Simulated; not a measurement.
# TiW: structure types compared, part 2 of 3

2 trial structures of TiW are relaxed, then compared.

DFT PBE, scalar-relativistic, plane waves, PAW.

## (4) The relaxation (candidate A)


input.yaml

```yaml
crystal:
  lattice:
    - [2.8413838624, 0.0, 0.0]
    - [-1.4206919312, 2.4607106067, 0.0]
    - [0.0, 0.0, 9.5127147579]
  atoms:
    - { symbol: Ti, position: [0.0, 0.0, 0.0] }
    - { symbol: Ti, position: [0.0, 0.0, 0.5] }
    - { symbol: W, position: [0.3333333333, 0.6666666667, 0.25] }
    - { symbol: W, position: [0.6666666667, 0.3333333333, 0.75] }
basis:
  ecutwfc: 420
kpoints:
  mp_grid: { grid: [18, 18, 6] }
hamiltonian:
  xc: pbe
scf:
  occupations: { method: gaussian, width: 0.1 }
output:
  forces: true
  stress: true
  eigenvalues: true
relax:
  adjacent_minimum: "off"
  f_tol: 0.01
  max_steps: 80
  cell: { stress_tol: 0.05 }
```

Launch:

```bash
$ dft run input.yaml --threads 1 --pin off --max-ram 2560MiB --backend cpu --events-out ev --progress --plain --runs-dir out
```

What it wrote:

```text
Warning: RAYON_NUM_THREADS=1 ignored (pool sized by the plan → 1); use --threads N
Engine: dft, aarch64-unknown-linux-gnu
Pseudopotentials: kind: paw
Pseudopotential: Ti, paw, valence charge 12, recommended cutoff 420 eV (normal), Ti.paw
Pseudopotential: W, paw, valence charge 14, recommended cutoff 420 eV (normal), W.paw
Functional definition: PBE
  parameter kappa = 0.804
  parameter beta = 0.06672455060314922
  exchange = pbe_x(kappa = kappa, mu = beta*pi^2/3)
  correlation = pbe_c(beta = beta)
Crystal: 4 atoms, lattice volume = 66.511 Å³
Basis set: ecut = 420 eV, 1303 PW (Γ), exchange–correlation on 40×40×128 points (8 copies of the dense FFT grid, shifted against one another)
Bands: 32, of which v1, the nominal top of the filled ones, is band 26 counted from 1 (25 counted from 0)
Symmetry: 24 space group operations
Space group: P63/mmc (ITA 194), of the structure as read, at distance tolerance 4.1e-5 Å
k-points: 148 of 1944
Non-local potential: Ti, projectors of the file, l = 0: 3, l = 1: 2, l = 2: 3, l = 3: 1
Non-local potential: W, projectors of the file, l = 0: 3, l = 1: 2, l = 2: 2, l = 3: 1
PAW form: soft (Blöchl's): semilocal exchange-correlation on the pseudo side does not see the compensation charge
PAW one-centre angular grid: Ti, 590 points (default); XC on 64 Gauss nodes
PAW one-centre angular grid: W, 590 points (default); XC on 64 Gauss nodes
Initial density: superposition of atomic densities (neutral atoms: chi_scale 0, normalization atom), corrected by the library's trained network
Initial wavefunctions: pseudopotential atomic-orbital guess
Functional: x = pbe(κ = 0.804, μ = 0.2195149727645171), c = pbe(β = 0.06672455060314922)
SCF iter   1: F=—  HF=-25768.067264 eV  |F-HF|=—  |Δ(HF+E_count)|=         —  Δρ=1.25e-2  dr2=3.28e-1  ethr=1.77e-3  ⟨swp⟩=4.0  Hψ=17944  notcnv=0
preconditioner: auto → Kerker (q_TF=auto, 2.619 Å⁻¹)  [metal: Δε(μ)=0.007 eV  Ē_g=3.570 eV  σ=0.100 eV  W_gap=0.04  n_scr=12 (ndim 8)  ℏωp=20.4 eV  f_vac=0.000  D(μ)=4.99/eV (n_scr^D=64)]
SCF iter   2: F=—  HF=-25768.044502 eV  |F-HF|=—  |Δ(HF+E_count)|=   2.28e-2  Δρ=5.91e-3  dr2=6.87e-2  ethr=6.31e-4  ⟨swp⟩=1.0  Hψ=5920  notcnv=0
SCF iter   3: F=—  HF=-25768.038800 eV  |F-HF|=—  |Δ(HF+E_count)|=   5.70e-3  Δρ=9.39e-4  dr2=3.58e-4  ethr=1.32e-4  ⟨swp⟩=1.6  Hψ=4844  notcnv=0
SCF iter   4: F=—  HF=-25768.038808 eV  |F-HF|=—  |Δ(HF+E_count)|=   7.29e-6  Δρ=1.91e-4  dr2=3.32e-5  ethr=6.88e-7  ⟨swp⟩=2.0  Hψ=6001  notcnv=0
SCF iter   5: F=—  HF=-25768.038865 eV  |F-HF|=—  |Δ(HF+E_count)|=   5.76e-5  Δρ=3.73e-5  dr2=8.24e-7  ethr=6.39e-8  ⟨swp⟩=1.7  Hψ=5099  notcnv=0
SCF iter   6: F=-25768.038865 eV  HF=-25768.038865 eV  |F-HF|=3.58e-8  |Δ(HF+E_count)|=   7.69e-8  Δρ=8.00e-6  dr2=6.09e-8  ethr=1.92e-10  ⟨swp⟩=7.6  Hψ=18355  notcnv=0
SCF 1 converged in 6 iterations: F = -25768.038865 eV  dr2 = 6.09e-8
relax step   1: F+E_penalty+E_count = -25768.03886529 eV  Δ(F+E_penalty+E_count) = +0.000e0 eV  max|allowed force component| = 1.850e-17 eV/Å  Δτ_max = 0.0000 Å  P = -0.634 GPa  Ω = 66.511 Å³  (6 SCF iters, dr2 threshold 1.00e-7 eV, accepted)
Crystal: 4 atoms, lattice volume = 65.932 Å³
Basis set: ecut = 420 eV, 1305 PW (Γ), exchange–correlation on 40×40×128 points (8 copies of the dense FFT grid, shifted against one another)
Initial density: handed on by an earlier stage of this run
Initial wavefunctions: those handed on with the density
iter 1 solved again at ethr=1.48e-4 eV; its pass at ethr=3.10e-3 eV (dr2=7.70e-2 eV) is discarded
SCF iter   1: F=—  HF=-25768.052248 eV  |F-HF|=—  |Δ(HF+E_count)|=         —  Δρ=6.50e-3  dr2=7.67e-2  ethr=1.48e-4  ⟨swp⟩=1.1  Hψ=26498  notcnv=0
preconditioner: auto → Kerker (q_TF=auto, 2.622 Å⁻¹)  [metal: Δε(μ)=0.006 eV  Ē_g=3.563 eV  σ=0.100 eV  W_gap=0.04  n_scr=14 (ndim 8)  ℏωp=20.5 eV  f_vac=0.000  D(μ)=5.20/eV (n_scr^D=64)]
SCF iter   2: F=—  HF=-25768.046872 eV  |F-HF|=—  |Δ(HF+E_count)|=   5.38e-3  Δρ=2.99e-3  dr2=1.54e-2  ethr=1.48e-4  ⟨swp⟩=1.0  Hψ=4736  notcnv=0
SCF iter   3: F=—  HF=-25768.045277 eV  |F-HF|=—  |Δ(HF+E_count)|=   1.60e-3  Δρ=4.64e-4  dr2=1.35e-4  ethr=2.95e-5  ⟨swp⟩=1.4  Hψ=4911  notcnv=0
SCF iter   4: F=—  HF=-25768.045347 eV  |F-HF|=—  |Δ(HF+E_count)|=   7.04e-5  Δρ=9.70e-5  dr2=5.15e-6  ethr=2.59e-7  ⟨swp⟩=2.1  Hψ=6160  notcnv=0
iter 5 did not close the SCF: its close was put off for the readings that it lacked (scf_convergence_deferred on its scf_iter line)
SCF iter   5: F=-25768.045347 eV  HF=-25768.045347 eV  |F-HF|=4.74e-8  |Δ(HF+E_count)|=   3.88e-7  Δρ=1.75e-5  dr2=1.71e-7  ethr=9.91e-9  ⟨swp⟩=2.3  Hψ=6754  notcnv=0
SCF iter   6: F=-25768.045347 eV  HF=-25768.045347 eV  |F-HF|=7.13e-10  |Δ(HF+E_count)|=   2.64e-8  Δρ=3.04e-6  dr2=3.02e-9  ethr=3.29e-10  ⟨swp⟩=3.7  Hψ=17132  notcnv=0
the search or the solves at the SCF's close seem to have found levels that the self-consistency loop had missed (the run counts 1). By its estimate they hold under 1e-12 electrons; where the run keeps them, the occupations were computed again with them
SCF 2 converged in 6 iterations: F = -25768.045347 eV  dr2 = 3.02e-9
relax step   2: F+E_penalty+E_count = -25768.04534669 eV  Δ(F+E_penalty+E_count) = -6.481e-3 eV  max|allowed force component| = 1.110e-16 eV/Å  Δτ_max = 0.0000 Å  P = +1.190 GPa  Ω = 65.932 Å³  energy of the carried Pulay correction = +1.432e-4 eV  (6 SCF iters, dr2 threshold 4.00e-7 eV, accepted)
Crystal: 4 atoms, lattice volume = 66.835 Å³
Basis set: ecut = 420 eV, 1317 PW (Γ), exchange–correlation on 40×40×128 points (8 copies of the dense FFT grid, shifted against one another)
iter 1 solved again at ethr=3.85e-5 eV; its pass at ethr=3.10e-3 eV (dr2=2.00e-2 eV) is discarded
SCF iter   1: F=—  HF=-25768.046138 eV  |F-HF|=—  |Δ(HF+E_count)|=         —  Δρ=2.88e-3  dr2=2.00e-2  ethr=3.85e-5  ⟨swp⟩=1.0  Hψ=23569  notcnv=0
preconditioner: auto → Kerker (q_TF=auto, 2.617 Å⁻¹)  [metal: Δε(μ)=0.002 eV  Ē_g=3.548 eV  σ=0.100 eV  W_gap=0.01  n_scr=14 (ndim 8)  ℏωp=20.3 eV  f_vac=0.000  D(μ)=5.12/eV (n_scr^D=64)]
SCF iter   2: F=—  HF=-25768.044941 eV  |F-HF|=—  |Δ(HF+E_count)|=   1.20e-3  Δρ=1.22e-3  dr2=3.89e-3  ethr=3.85e-5  ⟨swp⟩=1.0  Hψ=4736  notcnv=0
SCF iter   3: F=—  HF=-25768.044636 eV  |F-HF|=—  |Δ(HF+E_count)|=   3.06e-4  Δρ=1.15e-4  dr2=1.02e-5  ethr=7.48e-6  ⟨swp⟩=1.3  Hψ=4803  notcnv=0
SCF iter   4: F=—  HF=-25768.044742 eV  |F-HF|=—  |Δ(HF+E_count)|=   1.06e-4  Δρ=2.73e-5  dr2=2.64e-7  ethr=7.69e-10  ⟨swp⟩=5.4  Hψ=22788  notcnv=0
iter 5 did not close the SCF: its close was put off for the readings that it lacked (scf_convergence_deferred on its scf_iter line)
SCF iter   5: F=-25768.044742 eV  HF=-25768.044742 eV  |F-HF|=2.01e-8  |Δ(HF+E_count)|=   4.06e-9  Δρ=4.67e-6  dr2=2.94e-8  ethr=5.07e-10  ⟨swp⟩=2.6  Hψ=7614  notcnv=0
SCF iter   6: F=-25768.044742 eV  HF=-25768.044742 eV  |F-HF|=2.91e-11  |Δ(HF+E_count)|=  8.00e-10  Δρ=6.25e-7  dr2=1.67e-10  ethr=5.66e-11  ⟨swp⟩=2.0  Hψ=11489  notcnv=0
SCF 3 converged in 6 iterations: F = -25768.044742 eV  dr2 = 1.67e-10
relax step   3: F+E_penalty+E_count = -25768.04474157 eV  Δ(F+E_penalty+E_count) = +6.051e-4 eV  max|allowed force component| = 3.932e-17 eV/Å  Δτ_max = 0.0000 Å  P = -1.395 GPa  Ω = 66.835 Å³  energy of the carried Pulay correction = -7.209e-5 eV  (6 SCF iters, dr2 threshold 4.00e-7 eV, rejected (line search))
Crystal: 4 atoms, lattice volume = 66.230 Å³
iter 1 solved again at ethr=1.14e-5 eV; its pass at ethr=3.10e-3 eV (dr2=5.93e-3 eV) is discarded
SCF iter   1: F=—  HF=-25768.047581 eV  |F-HF|=—  |Δ(HF+E_count)|=         —  Δρ=1.55e-3  dr2=5.78e-3  ethr=1.14e-5  ⟨swp⟩=2.0  Hψ=23356  notcnv=0
preconditioner: auto → Kerker (q_TF=auto, 2.620 Å⁻¹)  [metal: Δε(μ)=0.008 eV  Ē_g=3.562 eV  σ=0.100 eV  W_gap=0.04  n_scr=14 (ndim 8)  ℏωp=20.4 eV  f_vac=0.000  D(μ)=5.12/eV (n_scr^D=64)]
SCF iter   2: F=—  HF=-25768.047234 eV  |F-HF|=—  |Δ(HF+E_count)|=   3.47e-4  Δρ=6.53e-4  dr2=1.10e-3  ethr=1.11e-5  ⟨swp⟩=1.0  Hψ=4736  notcnv=0
SCF iter   3: F=—  HF=-25768.047136 eV  |F-HF|=—  |Δ(HF+E_count)|=   9.73e-5  Δρ=6.95e-5  dr2=5.82e-6  ethr=2.11e-6  ⟨swp⟩=1.2  Hψ=4777  notcnv=0
SCF iter   4: F=—  HF=-25768.047235 eV  |F-HF|=—  |Δ(HF+E_count)|=   9.87e-5  Δρ=1.71e-5  dr2=1.15e-7  ethr=1.12e-8  ⟨swp⟩=1.9  Hψ=5540  notcnv=0
SCF iter   5: F=—  HF=-25768.047232 eV  |F-HF|=—  |Δ(HF+E_count)|=   3.04e-6  Δρ=2.96e-6  dr2=4.48e-9  ethr=2.22e-10  ⟨swp⟩=2.4  Hψ=6998  notcnv=0
SCF iter   6: F=—  HF=-25768.047232 eV  |F-HF|=—  |Δ(HF+E_count)|=  8.62e-10  Δρ=7.88e-7  dr2=7.11e-10  ethr=8.62e-12  ⟨swp⟩=2.6  Hψ=7344  notcnv=0
SCF iter   7: F=-25768.047232 eV  HF=-25768.047232 eV  |F-HF|=3.64e-12  |Δ(HF+E_count)|=  4.73e-11  Δρ=1.08e-7  dr2=8.70e-12  ethr=1.00e-12  ⟨swp⟩=3.7  Hψ=17082  notcnv=0
SCF 4 converged in 7 iterations: F = -25768.047232 eV  dr2 = 8.70e-12
relax step   4: F+E_penalty+E_count = -25768.04723215 eV  Δ(F+E_penalty+E_count) = -1.885e-3 eV  max|allowed force component| = 1.619e-17 eV/Å  Δτ_max = 0.0000 Å  P = +0.299 GPa  Ω = 66.230 Å³  energy of the carried Pulay correction = +7.137e-5 eV  (7 SCF iters, accepted)
Crystal: 4 atoms, lattice volume = 66.323 Å³
iter 1 solved again at ethr=2.98e-6 eV; its pass at ethr=3.10e-3 eV (dr2=1.55e-3 eV) is discarded
SCF iter   1: F=—  HF=-25768.047596 eV  |F-HF|=—  |Δ(HF+E_count)|=         —  Δρ=9.14e-4  dr2=1.54e-3  ethr=2.98e-6  ⟨swp⟩=2.2  Hψ=23421  notcnv=0
preconditioner: auto → Kerker (q_TF=auto, 2.620 Å⁻¹)  [metal: Δε(μ)=0.011 eV  Ē_g=3.563 eV  σ=0.100 eV  W_gap=0.06  n_scr=14 (ndim 8)  ℏωp=20.4 eV  f_vac=0.000  D(μ)=5.08/eV (n_scr^D=64)]
SCF iter   2: F=—  HF=-25768.047491 eV  |F-HF|=—  |Δ(HF+E_count)|=   1.05e-4  Δρ=4.04e-4  dr2=2.82e-4  ethr=2.96e-6  ⟨swp⟩=1.0  Hψ=4736  notcnv=0
SCF iter   3: F=—  HF=-25768.047548 eV  |F-HF|=—  |Δ(HF+E_count)|=   5.78e-5  Δρ=7.43e-5  dr2=5.08e-6  ethr=5.43e-7  ⟨swp⟩=1.1  Hψ=4762  notcnv=0
iter 4 did not close the SCF: its close was put off for the readings that it lacked (scf_convergence_deferred on its scf_iter line)
SCF iter   4: F=-25768.047547 eV  HF=-25768.047547 eV  |F-HF|=9.14e-8  |Δ(HF+E_count)|=   1.30e-6  Δρ=1.72e-5  dr2=1.64e-7  ethr=9.77e-9  ⟨swp⟩=1.6  Hψ=4987  notcnv=0
iter 5 did not close the SCF: its close was put off for the readings that it lacked (scf_convergence_deferred on its scf_iter line)
SCF iter   5: F=-25768.047547 eV  HF=-25768.047547 eV  |F-HF|=2.12e-9  |Δ(HF+E_count)|=   2.58e-8  Δρ=3.52e-6  dr2=6.33e-9  ethr=3.16e-10  ⟨swp⟩=2.0  Hψ=7135  notcnv=0
SCF iter   6: F=-25768.047547 eV  HF=-25768.047547 eV  |F-HF|=1.02e-10  |Δ(HF+E_count)|=  7.24e-10  Δρ=6.82e-7  dr2=2.70e-10  ethr=1.22e-11  ⟨swp⟩=1.9  Hψ=12363  notcnv=0
SCF 5 converged in 6 iterations: F = -25768.047547 eV  dr2 = 2.70e-10
relax step   5: F+E_penalty+E_count = -25768.04754709 eV  Δ(F+E_penalty+E_count) = -3.149e-4 eV  max|allowed force component| = 9.252e-18 eV/Å  Δτ_max = 0.0000 Å  P = +0.007 GPa  Ω = 66.323 Å³  energy of the carried Pulay correction = +4.853e-5 eV  (6 SCF iters, dr2 threshold 4.00e-7 eV, accepted)
Basis set: ecut = 420 eV, 1317 PW (Γ), exchange–correlation on 40×40×144 points (8 copies of the dense FFT grid, shifted against one another)
Initial wavefunctions: pseudopotential atomic-orbital guess (no wavefunctions were taken with the density)
iter 1 solved again at ethr=2.91e-8 eV; its pass at ethr=3.10e-3 eV (dr2=1.52e-5 eV) is discarded
SCF iter   1: F=—  HF=-25768.047515 eV  |F-HF|=—  |Δ(HF+E_count)|=         —  Δρ=8.25e-5  dr2=1.43e-7  ethr=2.91e-8  ⟨swp⟩=3.6  Hψ=30765  notcnv=0
preconditioner: auto → Kerker (q_TF=auto, 2.620 Å⁻¹)  [metal: Δε(μ)=0.006 eV  Ē_g=3.560 eV  σ=0.100 eV  W_gap=0.03  n_scr=14 (ndim 8)  ℏωp=20.4 eV  f_vac=0.000  D(μ)=5.09/eV (n_scr^D=64)]
SCF iter   2: F=—  HF=-25768.047500 eV  |F-HF|=—  |Δ(HF+E_count)|=   1.55e-5  Δρ=4.21e-5  dr2=3.76e-8  ethr=2.75e-10  ⟨swp⟩=1.9  Hψ=6576  notcnv=0
SCF iter   3: F=—  HF=-25768.047502 eV  |F-HF|=—  |Δ(HF+E_count)|=   2.24e-6  Δρ=8.00e-7  dr2=1.09e-10  ethr=7.24e-11  ⟨swp⟩=2.0  Hψ=8256  notcnv=0
iter 4 did not close the SCF: its close was put off for the readings that it lacked (scf_convergence_deferred on its scf_iter line)
SCF iter   4: F=-25768.047502 eV  HF=-25768.047502 eV  |F-HF|=1.82e-11  |Δ(HF+E_count)|=  8.00e-11  Δρ=1.48e-7  dr2=3.52e-12  ethr=1.00e-12  ⟨swp⟩=1.1  Hψ=4778  notcnv=0
iter 5 did not close the SCF: its close was put off for the readings that it lacked (scf_convergence_deferred on its scf_iter line)
SCF iter   5: F=-25768.047502 eV  HF=-25768.047502 eV  |F-HF|=3.64e-12  |Δ(HF+E_count)|=  3.64e-12  Δρ=2.92e-8  dr2=2.95e-13  ethr=1.00e-12  ⟨swp⟩=1.0  Hψ=4736  notcnv=0
iter 6 did not close the SCF: its close was put off for the readings that it lacked (scf_convergence_deferred on its scf_iter line)
SCF iter   6: F=-25768.047502 eV  HF=-25768.047502 eV  |F-HF|=0.00e0  |Δ(HF+E_count)|=  3.64e-12  Δρ=7.34e-9  dr2=2.53e-14  ethr=1.00e-12  ⟨swp⟩=1.0  Hψ=4736  notcnv=0
iter 7 did not close the SCF: its close was put off for the readings that it lacked (scf_convergence_deferred on its scf_iter line)
SCF iter   7: F=-25768.047502 eV  HF=-25768.047502 eV  |F-HF|=1.09e-11  |Δ(HF+E_count)|=  7.28e-12  Δρ=1.02e-9  dr2=6.30e-16  ethr=1.00e-12  ⟨swp⟩=1.0  Hψ=4736  notcnv=0
SCF iter   8: F=-25768.047502 eV  HF=-25768.047502 eV  |F-HF|=3.64e-12  |Δ(HF+E_count)|=  7.28e-12  Δρ=2.43e-10  dr2=2.25e-17  ethr=1.00e-12  ⟨swp⟩=1.0  Hψ=10067  notcnv=0
SCF 6 converged in 8 iterations: F = -25768.047502 eV  dr2 = 2.25e-17
relax step   6: F+E_penalty+E_count = -25768.04750191 eV  Δ(F+E_penalty+E_count) = +4.518e-5 eV  max|allowed force component| = 1.272e-17 eV/Å  Δτ_max = 0.0000 Å  P = +0.008 GPa  Ω = 66.323 Å³  stress off target by 1.02e-2 GPa  SCF on the basis re-selected at this cell (its energy is not comparable with the rows above)  (8 SCF iters)
basis re-selected at this cell: Δ(F+E_penalty+E_count) = +4.518e-5 eV, ΔP = +0.001 GPa vs the last step (what re-selecting the basis moved, of the pressure what is left beyond the Pulay correction that the steps carried, after the strain that the cell walked since its last selection, with what the two solves' SCF thresholds leave and, on support functions, any second-order correction that the steps lacked; it is no measure of the basis error at this ecutwfc). The dense FFT grid was sized anew with the basis: this SCF ran on 20×20×72 points, the steps before it on 20×20×64, so part of this shift can come from that change (see relax.cell in the input reference). This SCF's stress stands 1.02e-2 GPa from its target on what of the cell is left free (relax.cell.stress_tol is 5.00e-2 GPa) and its largest allowed force component is 1.27e-17 eV/Å (relax.f_tol is 1.00e-2 eV/Å): within both
SCF converged after 8 iterations
Free energy (F): -25768.047502 eV
Harris-Foulkes:  -25768.047502 eV  (|F-HF|=3.64e-12)
Internal energy: -25768.022048 eV  (E = F + TS)
E sigma→0 (E₀):  -25768.034775 eV
Entropy (-TS):   -0.025454 eV (-6.364 meV/atom)
Fermi energy:    17.560319 eV
--- Per-component energies (eV) ---
  E_band       = -500.757326
  E_kinetic    = 1443.310462
  E_local      = -2867.721524  (includes V_loc(G=0)·N_el)
  E_nonlocal   = 18.246338
  E_hartree    = 1108.655844
  E_xc         = -727.878657
  E_vxc        = -720.340389  (∫ρ·V_xc dr)
  E_paw        = -19220.151338  (= ΣΔE_a)
  E_vpaw       = -591.564032  (= ΣTr[D̂ρ^β])
  E_aug_tail   = 0.000131  (compensation charges beyond the density's cutoff)
  E_ewald      = -5522.483304
  E_smearing   = -0.025454  (= −TS)
  E_closure    = 0.000000  (closes the sum)
  Σ components = -25768.047502   (vs F -25768.047502, Δ=0.00e0)
--- Forces (eV/Å), atoms counted from 1 ---
  atom   1  Ti    -0.00000000    -0.00000000    -0.00000000
  atom   2  Ti     0.00000000     0.00000000     0.00000000
  atom   3  W      0.00000000    -0.00000000     0.00000000
  atom   4  W      0.00000000     0.00000000     0.00000000
  max |Σ_I F_I| component: 4.63e-18 eV/Å
--- Stress (GPa, compression-positive) ---
        0.006555       0.000000       0.000000
        0.000000       0.006555       0.000000
        0.000000       0.000000       0.010178
  P = ⅓ Tr σ = 0.0078 GPa (0.078 kbar)
--- Band table (eV; the first three rows and the last of 148) ---
  k-point 0: bands = ["-56.0357", "-56.0357", "-39.0459", "-39.0450", "-20.3744", "-20.3467", "-19.7700", "-19.7700", "-19.7697", "-19.7697", "-15.2781", "-15.2291", "-14.9651", "-14.9651", "-14.9644", "-14.9644", "9.7173", "10.7247", "13.0115", "13.3172", "15.8605", "17.2692", "17.2692", "17.3329", "17.4916", "17.4916", "17.5202", "17.7838", "18.2475", "18.2475", "18.6597", "18.6597"]
  k-point 1: bands = ["-56.0357", "-56.0357", "-39.0458", "-39.0451", "-20.3726", "-20.3486", "-19.7699", "-19.7699", "-19.7697", "-19.7697", "-15.2748", "-15.2324", "-14.9650", "-14.9650", "-14.9645", "-14.9645", "9.7687", "10.6305", "13.0621", "13.3129", "15.9569", "17.2824", "17.2824", "17.3595", "17.4099", "17.4747", "17.4747", "17.7323", "18.2708", "18.2708", "18.6262", "18.6262"]
  k-point 2: bands = ["-56.0357", "-56.0357", "-39.0456", "-39.0452", "-20.3675", "-20.3537", "-19.7699", "-19.7699", "-19.7697", "-19.7697", "-15.2658", "-15.2413", "-14.9649", "-14.9649", "-14.9646", "-14.9646", "9.9169", "10.4035", "13.1646", "13.2946", "16.2344", "17.0818", "17.3196", "17.3196", "17.4303", "17.4303", "17.4319", "17.6364", "18.3367", "18.3367", "18.5402", "18.5402"]
  k-point 147: bands = ["-55.9435", "-55.9435", "-38.9133", "-38.9133", "-20.4559", "-20.4559", "-20.4505", "-20.4505", "-20.1879", "-20.1879", "-15.4369", "-15.4369", "-15.4272", "-15.4272", "-15.1423", "-15.1423", "14.9522", "14.9522", "15.2893", "15.2893", "15.5931", "15.5931", "15.6754", "15.6754", "16.3105", "16.3105", "17.4891", "17.4891", "18.7832", "18.7832", "19.6500", "19.6500"]
--- Relaxed structure (5 steps of the walk, 4 accepted, 1 SCFs on fresh bases) ---
  F+E_penalty+E_count = -25768.04750191 eV   max|allowed force component| = 1.272e-17 eV/Å   (the final SCF, on the basis selected at the relaxed cell)
  cell:  # Å, volume = 66.3230 Å³
    - [2.820409569662069, 0.0, 0.0]
    - [-1.4102047848310344, 2.442546336404088, 0.0]
    - [0.0, 0.0, 9.627399192495705]
  atoms:
    - { symbol: Ti, position: [-1.2020916956337176e-34, -8.173218185323554e-35, 1.898048421312723e-36] }
    - { symbol: Ti, position: [-3.420277114584564e-35, 6.114627071314392e-37, 0.49999999999999994] }
    - { symbol: W, position: [0.3333333333333333, 0.6666666666666667, 0.24999999999999997] }
    - { symbol: W, position: [0.6666666666666667, 0.3333333333333333, 0.7499999999999999] }
```

Run time: 82 s. Hardware: 1 thread of Arm Neoverse V2, shared host; peak memory 0.52 GiB.

The steps of the relaxation:

| step | E - E(step 1) (eV/cell) | largest force component (eV/Å) | pressure (GPa) | volume (Å³) |
| --- | --- | --- | --- | --- |
| 1 | 0.0000 | 0.0000 | -0.63 | 66.51 |
| 2 | -0.0065 | 0.0000 | 1.19 | 65.93 |
| 3 | -0.0059 | 0.0000 | -1.40 | 66.84 |
| 4 | -0.0084 | 0.0000 | 0.30 | 66.23 |
| 5 | -0.0087 | 0.0000 | 0.01 | 66.32 |
| 6 | -0.0086 | 0.0000 | 0.01 | 66.32 |

Step 1 is the start. Step 6 repeats the geometry before it on a plane-wave basis chosen anew for that cell, so its energy need not be comparable with the rows above. Step 3 was tried and not accepted.

|  | before | after | change |
| --- | --- | --- | --- |
| a (Å) | 2.841 | 2.820 | -0.7 % |
| b (Å) | 2.841 | 2.820 | -0.7 % |
| c (Å) | 9.513 | 9.627 | +1.2 % |
| volume (Å³/atom) | 16.63 | 16.58 | -0.3 % |
| shortest distance (Å) | 2.841 | 2.820 | -0.7 % |
| space group (0.01 Å) | P6_3/mmc | P6_3/mmc | same |

Forces and stress were held to the start's 24 operations: a distortion of lower symmetry was not tested.

## (5) Changing settings: mp_grid.grid [27, 27, 9]

input.yaml

```yaml
crystal:
  lattice:
    - [2.8204095697, 0.0, 0.0]
    - [-1.4102047848, 2.4425463364, 0.0]
    - [0.0, 0.0, 9.6273991925]
  atoms:
    - { symbol: Ti, position: [0.0, 0.0, 0.0] }
    - { symbol: Ti, position: [0.0, 0.0, 0.5] }
    - { symbol: W, position: [0.3333333333, 0.6666666667, 0.25] }
    - { symbol: W, position: [0.6666666667, 0.3333333333, 0.75] }
basis:
  ecutwfc: 420
kpoints:
  mp_grid: { grid: [27, 27, 9] }
hamiltonian:
  xc: pbe
scf:
  occupations: { method: gaussian, width: 0.1 }
output:
  forces: true
  eigenvalues: true
  stress: true
```

Launch:

```bash
$ dft run input.yaml --threads 1 --pin off --max-ram 2560MiB --backend cpu --events-out ev --progress --plain --runs-dir out
```

What it wrote (excerpt; [...] marks lines left out):

```text
Warning: RAYON_NUM_THREADS=1 ignored (pool sized by the plan → 1); use --threads N
[...]
[... 4 set-up lines as earlier in the session ...]
[...]
Crystal: 4 atoms, lattice volume = 66.323 Å³
[...]
--- Forces (eV/Å), atoms counted from 1 ---
  atom   1  Ti    -0.00000000    -0.00000000    -0.00000000
  atom   2  Ti     0.00000000     0.00000000     0.00000000
  atom   3  W      0.00000000    -0.00000000     0.00000000
  atom   4  W      0.00000000    -0.00000000     0.00000000
[...]
--- Stress (GPa, compression-positive) ---
       -0.086935       0.000000       0.000000
        0.000000      -0.086935       0.000000
        0.000000       0.000000       0.112226
  P = ⅓ Tr σ = -0.0205 GPa (-0.205 kbar)
--- Band table (eV; the first three rows and the last of 375) ---
[...]
```

Run time: 27 s. Hardware: 1 thread of Arm Neoverse V2, shared host; peak memory 0.77 GiB.

```csv
run,ending,energy change,pressure (GPa),gap (eV),force (eV/Å),cycles,time
step 4,converged,0,0.0,0.00,0.00,-,82 s
variant,converged,-0.3 meV/atom,0.0,0.00,0.00,6,27 s
```

Changing the k-point mesh leaves the energy as it was (-0.3 meV/atom).

## (6) Candidate B: rock salt type (Fm-3m, No. 225)

Symmetry: Fm-3m, No. 225, cubic system. The conventional cell has a = 5.060 Å, b = 5.060 Å, c = 5.060 Å, α = 90.00°, β = 90.00°, γ = 90.00°. Around Ti (site symmetry m-3m) lie 6 W at 2.53 Å. W (site symmetry m-3m) has 6 Ti at 2.53 Å as nearest neighbours.

```cif
data_structure
_symmetry_space_group_name_H-M 'P 1'
_symmetry_Int_Tables_number 1
_cell_length_a 3.5781
_cell_length_b 3.5781
_cell_length_c 3.5781
_cell_angle_alpha 60.000
_cell_angle_beta 60.000
_cell_angle_gamma 60.000
_cell_volume 32.39
loop_
_atom_site_label
_atom_site_type_symbol
_atom_site_fract_x
_atom_site_fract_y
_atom_site_fract_z
_atom_site_occupancy
Ti1 Ti 0.00000 0.00000 0.00000 1
W1 W 0.50000 0.50000 0.50000 1
```

(Part 2 of 3 ends here.)
